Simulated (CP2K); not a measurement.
**CH4O2STe (SMILES OC(O)(S)[TeH]): PM3**

What is the energy difference between two shapes of CH4O2STe at PM3? 

The calculation is run with CP2K 2026.2.

4 further runs of the same task are left out: 2 that didn't finish, 2 set aside as unsound or not needed.

## Step 1: The structure to begin with

CH4O2STe: 9 atoms, total charge 0, spin state singlet. As SMILES, `OC(O)(S)[TeH]`. Geometry: a GFN2-xTB relaxation, a rough one for these elements and not checked as a minimum. This is one conformer, not always the lowest.

Bond lengths: O1–C2 1.382 Å, C2–O3 1.359 Å, C2–S4 1.869 Å, C2–Te5 2.194 Å, O1–H6 0.964 Å, O3–H7 0.969 Å, S4–H8 1.333 Å, Te5–H9 1.639 Å. Angles: O1–C2–O3 109.0°, O1–C2–S4 110.0°, O1–C2–Te5 113.6°, O3–C2–S4 109.3°, O3–C2–Te5 105.4°, S4–C2–Te5 109.3°, C2–O1–H6 111.4°, C2–O3–H7 110.2°, C2–S4–H8 95.4°, C2–Te5–H9 89.3°.

## Step 2: Energy and forces at PM3

The input, qs.inp:

```
&FORCE_EVAL
  METHOD QUICKSTEP
  &DFT
    &QS
      METHOD PM3
      EPS_DEFAULT 1.0E-10
      &SE
        &COULOMB
          CUTOFF [angstrom] 50
          RC_RANGE [angstrom] 0
        &END COULOMB
        &EXCHANGE
          CUTOFF [angstrom] 50
          RC_RANGE [angstrom] 0
        &END EXCHANGE
      &END SE
    &END QS
    &POISSON
      PERIODIC NONE
      POISSON_SOLVER ANALYTIC
    &END POISSON
    &SCF
      SCF_GUESS ATOMIC
      EPS_SCF 1.0E-07
      MAX_SCF 150
      &DIAGONALIZATION
        ALGORITHM STANDARD
      &END DIAGONALIZATION
      &MIXING
        METHOD DIRECT_P_MIXING
        ALPHA 0.4
      &END MIXING
    &END SCF
    &PRINT
      &MOMENTS
        PERIODIC F
        REFERENCE COM
        MAX_MOMENT 1
      &END MOMENTS
      &MO ON
        ENERGIES T
        OCCUPATION_NUMBERS T
        NDIGITS 6
        &EACH
          QS_SCF 0
        &END EACH
        ADD_LAST NUMERIC
      &END MO
      &HIRSHFELD OFF
      &END HIRSHFELD
    &END PRINT
  &END DFT
  &SUBSYS
    &CELL
      ABC 13.1 14.3 13.1
      PERIODIC NONE
    &END CELL
    &COORD
      UNIT bohr
      O     -0.6826447     0.7136551    -2.2060096
      C      0.4676505    -0.0851889    -0.0017385
      O      2.8443591     0.8814439     0.1011759
      S      0.6394077    -3.6118524     0.0610759
      Te    -1.4197134     1.2582174     3.4360512
      H     -2.2728303    -0.1351910    -2.4700799
      H      3.6290112     0.8091429    -1.5510116
      H     -1.8388358    -3.9669887     0.3366925
      H     -1.3664232     4.1367428     2.2938630
    &END COORD
    &TOPOLOGY
      &CENTER_COORDINATES
      &END CENTER_COORDINATES
    &END TOPOLOGY
  &END SUBSYS
  &PRINT
    &FORCES ON
    &END FORCES
  &END PRINT
&END FORCE_EVAL
&GLOBAL
  PROJECT_NAME qs
  RUN_TYPE ENERGY_FORCE
  PRINT_LEVEL MEDIUM
&END GLOBAL
```

Run with:

```sh
OMP_NUM_THREADS=1 cp2k.psmp -i qs.inp -o qs.out
```

The program printed:

```text
CP2K| version string:                                       CP2K version 2026.2
[...]
 GLOBAL| Method name                                                        CP2K
[...]
 GLOBAL| Run type                                                   ENERGY_FORCE
[...]
                             - Atoms:                                          9
[...]
                             - Spherical basis functions:                     24
[...]
 Number of electrons:                                                         32
[...]
     1 P_Mix/Diag. 0.40E+00    0.0     0.92898289       -35.5225657440 -3.55E+01
[...]
    22 DIIS/Diag.  0.53E-07    0.0     0.00000008       -41.2653750387  1.42E-14
  *** SCF run converged in    22 steps ***
  Core-core repulsion energy [eV]:                           2397.58047794583445
  Core Hamiltonian energy [eV]:                             -1799.64154870784637
  Two-electron integral energy [eV]:                        -3441.65377880318601
  Electronic energy [eV]:                                   -3520.46843810943983
  Total energy [eV]:                                        -1122.88796016360516
  Atomic reference energy [eV]:                              1120.28679669729445
  Heat of formation [kcal/mol]:                               -59.98425928598611
[...]
 SE_DIPOLE| Moment [Debye]          2.85736387      -0.55786547      -0.29013590
 SE_DIPOLE| Derivative [a.u.]       0.00000000       0.00000000       0.00000000
 ENERGY| Total FORCE_EVAL ( QS ) energy [hartree]            -41.265375038728806
 FORCES| Atomic forces [hartree/bohr]
 FORCES|   Atom     x               y               z               |f|
 FORCES|      1 -2.42154517E-03  1.42156440E-02 -1.06427627E-02   1.79225225E-02
 FORCES|      2 -8.85186884E-03 -2.19086313E-02 -6.22842428E-03   2.44363863E-02
 FORCES|      3  1.30798707E-02  1.81891633E-02 -2.38260742E-02   3.27049001E-02
 FORCES|      4 -1.18188817E-02 -1.36409998E-02  1.39035118E-02   2.27831184E-02
 FORCES|      5 -2.24633603E-03 -1.24012062E-02  1.00782415E-02   1.61371278E-02
 FORCES|      6  1.52871602E-02  5.71860493E-03  6.25016069E-03   1.74775347E-02
 FORCES|      7 -4.57017918E-03  7.31630860E-04  1.21438017E-02   1.29959124E-02
 FORCES|      8  3.82799626E-03 -4.46542464E-03 -6.14907409E-04   5.91368614E-03
 FORCES|      9 -2.28621615E-03  1.35612189E-02 -1.06354719E-03   1.37936425E-02
 FORCES| Sum    -2.49800181E-16 -1.70696790E-15 -1.29063427E-15
 FORCES| Total atomic force                                       2.15450142E-15
[...]
```

Run time: 0.42 s. Hardware: 1 thread of Arm Neoverse N1, shared host; peak memory 0.14 GiB.

## Step 3: The distorted shape at the same level

The input, run.inp:

```
&GLOBAL
  PROJECT_NAME run
  RUN_TYPE ENERGY_FORCE
  PRINT_LEVEL MEDIUM
&END GLOBAL

&FORCE_EVAL
  METHOD Quickstep
  &DFT
    &QS
      METHOD PM3
      EPS_DEFAULT 1.0E-10
      &SE
        &COULOMB
          CUTOFF [angstrom] 50
          RC_RANGE [angstrom] 0
        &END COULOMB
        &EXCHANGE
          CUTOFF [angstrom] 50
          RC_RANGE [angstrom] 0
        &END EXCHANGE
      &END SE
    &END QS
    &POISSON
      PERIODIC NONE
      POISSON_SOLVER ANALYTIC
    &END POISSON
    &SCF
      SCF_GUESS ATOMIC
      EPS_SCF 1.0E-07
      MAX_SCF 150
      &DIAGONALIZATION
        ALGORITHM STANDARD
      &END DIAGONALIZATION
      &MIXING
        METHOD DIRECT_P_MIXING
        ALPHA 0.4
      &END MIXING
    &END SCF
    &PRINT
      &MOMENTS
        PERIODIC F
        REFERENCE COM
        MAX_MOMENT 1
      &END MOMENTS
      &MO ON
        ENERGIES T
        OCCUPATION_NUMBERS T
        NDIGITS 6
        &EACH
          QS_SCF 0
        &END EACH
        ADD_LAST NUMERIC
      &END MO
      &HIRSHFELD OFF
      &END HIRSHFELD
    &END PRINT
  &END DFT
  &SUBSYS
    &CELL
      ABC 13.1 14.3 13.1
      PERIODIC NONE
    &END CELL
    &COORD
      UNIT bohr
      O     -0.6481836     0.6820418    -2.2402098
      C      0.4740680    -0.0600631    -0.0646305
      O      2.9037645     0.8354328     0.0964856
      S      0.5794845    -3.6409561     0.0404742
      Te    -1.4329113     1.2642891     3.3860963
      H     -2.2457940    -0.1707424    -2.5225954
      H      3.6331704     0.7976477    -1.5523987
      H     -1.8947641    -3.9301711     0.3797329
      H     -1.3934047     4.1362628     2.3312247
    &END COORD
    &TOPOLOGY
      &CENTER_COORDINATES
      &END CENTER_COORDINATES
    &END TOPOLOGY
  &END SUBSYS
  &PRINT
    &FORCES ON
    &END FORCES
  &END PRINT
&END FORCE_EVAL
```

Run with:

```sh
OMP_NUM_THREADS=1 cp2k.psmp -i run.inp > run.out 2>&1
```

The program printed:

```text
CP2K| version string:                                       CP2K version 2026.2
[...]
 GLOBAL| Method name                                                        CP2K
[...]
 GLOBAL| Run type                                                   ENERGY_FORCE
[...]
                             - Atoms:                                          9
[...]
                             - Spherical basis functions:                     24
[...]
 Number of electrons:                                                         32
[...]
     1 P_Mix/Diag. 0.40E+00    0.0     0.93027767       -35.5090822024 -3.55E+01
[...]
    24 DIIS/Diag.  0.44E-07    0.0     0.00000006       -41.2632613330  4.97E-14
  *** SCF run converged in    24 steps ***
  Core-core repulsion energy [eV]:                           2394.66236764842915
  Core Hamiltonian energy [eV]:                             -1799.55203813617209
  Two-electron integral energy [eV]:                        -3435.88154563709259
  Electronic energy [eV]:                                   -3517.49281095471815
  Total energy [eV]:                                        -1122.83044330628945
  Atomic reference energy [eV]:                              1120.28679669729445
  Heat of formation [kcal/mol]:                               -58.65788894162765
[...]
 SE_DIPOLE| Moment [Debye]          2.87199012      -0.69815946      -0.10062736
 SE_DIPOLE| Derivative [a.u.]       0.00000000       0.00000000       0.00000000
 ENERGY| Total FORCE_EVAL ( QS ) energy [hartree]            -41.263261333023181
 FORCES| Atomic forces [hartree/bohr]
 FORCES|   Atom     x               y               z               |f|
 FORCES|      1 -1.21405909E-02  2.17185387E-02 -3.19865980E-02   4.05244533E-02
 FORCES|      2  5.99781161E-03 -3.31639056E-02  1.86142098E-02   3.85007427E-02
 FORCES|      3 -6.57558781E-03  1.38024292E-02 -1.77575384E-02   2.34323617E-02
 FORCES|      4 -1.10834717E-02 -6.93878729E-03  1.44950925E-02   1.95217269E-02
 FORCES|      5 -1.44548965E-03 -1.95881428E-02  1.15949718E-02   2.28085105E-02
 FORCES|      6  1.95045074E-02  7.66878543E-03  7.96937023E-03   2.24220191E-02
 FORCES|      7  4.42610948E-03  1.37147733E-03  1.02736037E-03   4.74624741E-03
 FORCES|      8  3.32361679E-03 -4.43682124E-03 -4.29099160E-04   5.56021019E-03
 FORCES|      9 -2.00690519E-03  1.95664263E-02 -3.52776909E-03   1.99829393E-02
 FORCES| Sum     8.60422844E-16  8.60422844E-16  1.80411242E-16
 FORCES| Total atomic force                                       1.23012323E-15
[...]
```

Run time: 0.42 s. Hardware: 1 thread of Arm Neoverse N1, shared host; peak memory 0.14 GiB.

## Step 4: Summary of results

Level: PM3.

| quantity | value |
| --- | --- |
| first shape: total energy | -41.26538 Eh |
| first shape: dipole moment | 2.93 D |
| first shape: HOMO energy | -9.07 eV |
| first shape: heat of formation at this unrelaxed shape | -60.0 kcal/mol |
| first shape: largest force on an atom | 1.682 eV/Å |
| distorted shape: total energy | -41.26326 Eh |
| distorted shape: dipole moment | 2.96 D |
| distorted shape: HOMO energy | -9.06 eV |
| distorted shape: heat of formation at this unrelaxed shape | -58.7 kcal/mol |
| distorted shape: largest force on an atom | 2.084 eV/Å |
| energy change with the atoms displaced | 0.058 eV |

What this shows: With the atoms displaced the energy rises by 0.06 eV (1.3 kcal/mol). The first shape isn't relaxed at this level, so the change isn't measured from a minimum. The largest force (first shape) is 1.68 eV/Å: the shape isn't a stationary point for this species at this level.
